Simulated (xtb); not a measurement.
# C2H3BrFN (SMILES [H]/N=C(\Br)CF) at GFN0-xTB, part 2 of 2

xtb 6.7.1. The steps go on from the part before.

### Step 3. The distorted shape: a single-point energy at GFN0-xTB

The input, .CHRG:

```
0
```

The input, .UHF:

```
0
```

The input, struc.xyz:

```xyz
8
C2H3BrFN
N     -1.107120    -0.157448     0.921034
C     -0.035309     0.202914     0.428870
Br     1.384481     1.159287     1.386551
C      0.323852    -0.109677    -0.989804
F      0.964322     0.795643    -1.512088
H     -1.305639     0.035508     1.894270
H      0.952089    -1.010265    -1.014559
H     -0.586429    -0.268918    -1.576398
```

Started as:

```bash
xtb struc.xyz --scc --gfn 0 > struc.out
```

What it wrote:

```text
* xtb version 6.7.1
   ID    Z sym.   atoms
    1    7 N      1
    2    6 C      2, 4
    3   35 Br     3
    4    9 F      5
    5    1 H      6-8

           -------------------------------------------------
          |                Calculation Setup                |
           -------------------------------------------------

          program call               : xtb struc.xyz --scc --gfn 0
          coordinate file            : struc.xyz
          omp threads                :                     1

           -------------------------------------------------
          |                 G F N 0 - x T B                 |
           -------------------------------------------------

      * Hamiltonian:
        H0-scaling (s, p, d)           2.000000    2.486800    2.270000
        zeta-weighting                 1.000000
      * Dispersion:
        s8                             2.850000
        a1                             0.800000
        a2                             4.600000
        s9                             0.000000
      * Repulsion:
        kExp                           1.500000
        rExp                           1.000000
      * Coulomb:
        alpha                          0.000000
        third order                    atomic
        anisotropic                    false
      * Polar bond correction:
        rad-shift                      0.053700
        strength                      -0.012900
        en-exp                         3.484700
        en-scale                       0.509700

          ...................................................
          :                      SETUP                      :
          :.................................................:
          :  # basis functions                  32          :
          :  # atomic orbitals                  31          :
          :  # shells                           17          :
          :  # electrons                        30          :
          :  electronic temp.          300.0000000     K    :
          :  accuracy                    1.0000000          :
          :  -> integral cutoff          0.2500000E+02      :
          :  -> integral neglect         0.1000000E-07      :
          ...................................................
  Checking positiv definite overlap ...  done.

         #    Occupation            Energy/Eh            Energy/eV
      -------------------------------------------------------------
         1        2.0000           -0.8331464             -22.6711
       ...           ...                  ...                  ...
         9        2.0000           -0.4924039             -13.3990
        10        2.0000           -0.4776495             -12.9975
        11        2.0000           -0.4440881             -12.0843
        12        2.0000           -0.4255169             -11.5789
        13        2.0000           -0.4245322             -11.5521
        14        2.0000           -0.4229844             -11.5100
        15        2.0000           -0.4180526             -11.3758 (HOMO)
        16                         -0.2762922              -7.5183 (LUMO)
        17                         -0.2443037              -6.6478
        18                         -0.1448501              -3.9416
        19                         -0.1168692              -3.1802
        20                         -0.0900301              -2.4498
       ...                                ...                  ...
        31                          0.5619212              15.2907
      -------------------------------------------------------------
                  HL-Gap            0.1417603 Eh            3.8575 eV
             Fermi-level            0.0000000 Eh            0.0000 eV

 EHT (total)                   0 d,  0 h,  0 min,  0.002 sec
 EHT setup                      ...        0 min,  0.000 sec (  2.690%)
 Coordination number            ...        0 min,  0.000 sec (  1.372%)
 EEQ model density              ...        0 min,  0.000 sec (  1.346%)
 D4 Dispersion                  ...        0 min,  0.000 sec (  5.705%)
 Integral evaluation            ...        0 min,  0.000 sec ( 24.697%)
 Cholesky factorization         ...        0 min,  0.000 sec (  2.447%)
 Zeroth order Hamiltonian       ...        0 min,  0.000 sec ( 16.596%)
 Gradient calculation           ...        0 min,  0.001 sec ( 40.296%)

         :::::::::::::::::::::::::::::::::::::::::::::::::::::
         ::                     SUMMARY                     ::
         :::::::::::::::::::::::::::::::::::::::::::::::::::::
         :: total energy             -16.312726659855 Eh    ::
         :: gradient norm              0.195853745675 Eh/a0 ::
         :: HOMO-LUMO gap              3.857495249169 eV    ::
         ::.................................................::
         :: H0 energy                -16.358447201849 Eh    ::
         :: repulsion energy           0.165632780455 Eh    ::
         :: electrostat energy        -0.101887992522 Eh    ::
         :: -> Gsolv                   0.000000000000 Eh    ::
         ::    -> Gsasa                0.000000000000 Eh    ::
         ::    -> Gshift               0.000000000000 Eh    ::
         :: dispersion energy         -0.001983557270 Eh    ::
         :: short-range corr.         -0.016040688670 Eh    ::
         :: add. restraining           0.000000000000 Eh    ::
         :: total charge              -0.000000000000 e     ::
         :::::::::::::::::::::::::::::::::::::::::::::::::::::

           -------------------------------------------------
          |                Property Printout                |
           -------------------------------------------------

    * Orbital Energies and Occupations

         #    Occupation            Energy/Eh            Energy/eV
      -------------------------------------------------------------
         1        2.0000           -0.8331464             -22.6711
       ...           ...                  ...                  ...
         3        2.0000           -0.7058502             -19.2072
         4        2.0000           -0.6147844             -16.7291
         5        2.0000           -0.5823214             -15.8458
         6        2.0000           -0.5526676             -15.0389
         7        2.0000           -0.5341193             -14.5341
         8        2.0000           -0.5182136             -14.1013
         9        2.0000           -0.4924039             -13.3990
        10        2.0000           -0.4776495             -12.9975
        11        2.0000           -0.4440881             -12.0843
        12        2.0000           -0.4255169             -11.5789
        13        2.0000           -0.4245322             -11.5521
        14        2.0000           -0.4229844             -11.5100
        15        2.0000           -0.4180526             -11.3758 (HOMO)
        16                         -0.2762922              -7.5183 (LUMO)
        17                         -0.2443037              -6.6478
        18                         -0.1448501              -3.9416
        19                         -0.1168692              -3.1802
        20                         -0.0900301              -2.4498
        21                         -0.0429698              -1.1693
        22                         -0.0415564              -1.1308
        23                         -0.0331870              -0.9031
        24                          0.0020207               0.0550
        25                          0.1037961               2.8244
        26                          0.2274387               6.1889
       ...                                ...                  ...
        31                          0.5619212              15.2907
      -------------------------------------------------------------
                  HL-Gap            0.1417603 Eh            3.8575 eV
             Fermi-level            0.0000000 Eh            0.0000 eV

     #   Z          covCN         q      C6AA      α(0)
     1   7          1.823    -0.918    50.986    10.619
     2   6          2.808     0.503    19.774     7.262
     3  35          1.015    -0.200   186.142    22.013
     4   6          3.670     0.135    20.801     6.612
     5   9          0.797    -0.219    11.480     3.903
     6   1          0.860     0.473     0.367     0.949
     7   1          0.923     0.097     1.816     2.108
     8   1          0.924     0.130     1.536     1.938

 Mol. C6AA /au·bohr⁶  :       1311.293685
 Mol. C8AA /au·bohr⁸  :      46146.364479
 Mol. α(0) /au        :         55.402826

Wiberg/Mayer (AO) data.
largest (>0.10) Wiberg bond orders for each atom

 ---------------------------------------------------------------------------
     #   Z sym  total        # sym  WBO       # sym  WBO       # sym  WBO
 ---------------------------------------------------------------------------
     1   7      3.038 --     2      1.864     6      0.960     3      0.172
     2   6      3.840 --     1      1.864     3      0.969     4      0.966
     3  35      1.217 --     2      0.969     1      0.172
     4   6      3.890 --     5      0.972     2      0.966     8      0.949
                             7      0.939
     5   9      1.120 --     4      0.972
     6   1      0.992 --     1      0.960
     7   1      1.012 --     4      0.939
     8   1      1.011 --     4      0.949
 ---------------------------------------------------------------------------

Topologies differ in total number of bonds
Writing topology from bond orders to xtbtopo.mol

 dipole moment from electron density (au)
     X       Y       Z
   0.1480  -0.3359  -0.1201  total (Debye):    0.982

           -------------------------------------------------
          | TOTAL ENERGY              -16.312726659855 Eh   |
          | GRADIENT NORM               0.195853745675 Eh/α |
          | HOMO-LUMO GAP               3.857495249169 eV   |
           -------------------------------------------------

------------------------------------------------------------------------
------------------------------------------------------------------------
 total:
 * wall-time:     0 d,  0 h,  0 min,  0.009 sec
 *  cpu-time:     0 d,  0 h,  0 min,  0.009 sec
 * ratio c/w:     1.000 speedup
 SCF:
 * wall-time:     0 d,  0 h,  0 min,  0.002 sec
 *  cpu-time:     0 d,  0 h,  0 min,  0.002 sec
 * ratio c/w:     1.000 speedup
```

Standard error:

```text
normal termination of xtb
```

It took 0.022 s on 1 thread of Arm Neoverse V1, shared host.

### Step 4. Outcome

This closing draws on all 2 parts.

At GFN0-xTB:

| quantity | value |
| --- | --- |
| first shape: total energy | -16.32875 Eh |
| first shape: dipole moment | 1.38 D |
| first shape: HOMO energy | -11.46 eV |
| first shape: LUMO energy | -7.56 eV |
| first shape: HOMO–LUMO gap | 3.90 eV |
| first shape: dispersion energy | -5.20 kJ/mol |
| first shape: largest force on an atom | 1.734 eV/Å |
| first shape: mean polarisability (D4 model) | 55.4 bohr³ |
| distorted shape: total energy | -16.31273 Eh |
| distorted shape: dipole moment | 0.98 D |
| distorted shape: HOMO energy | -11.38 eV |
| distorted shape: LUMO energy | -7.52 eV |
| distorted shape: HOMO–LUMO gap | 3.86 eV |
| distorted shape: dispersion energy | -5.21 kJ/mol |
| distorted shape: mean polarisability (D4 model) | 55.4 bohr³ |
| energy change with the C4–F5 bond shortened from 1.362 to 1.226 Å | 0.436 eV |

**Reading.** With the C4–F5 bond shortened from 1.362 to 1.226 Å the energy rises by 0.44 eV (10.1 kcal/mol). The first shape isn't relaxed at this level, so the change isn't measured from a minimum. The largest force (first shape) is 1.73 eV/Å: the shape isn't a stationary point for this species at this level.
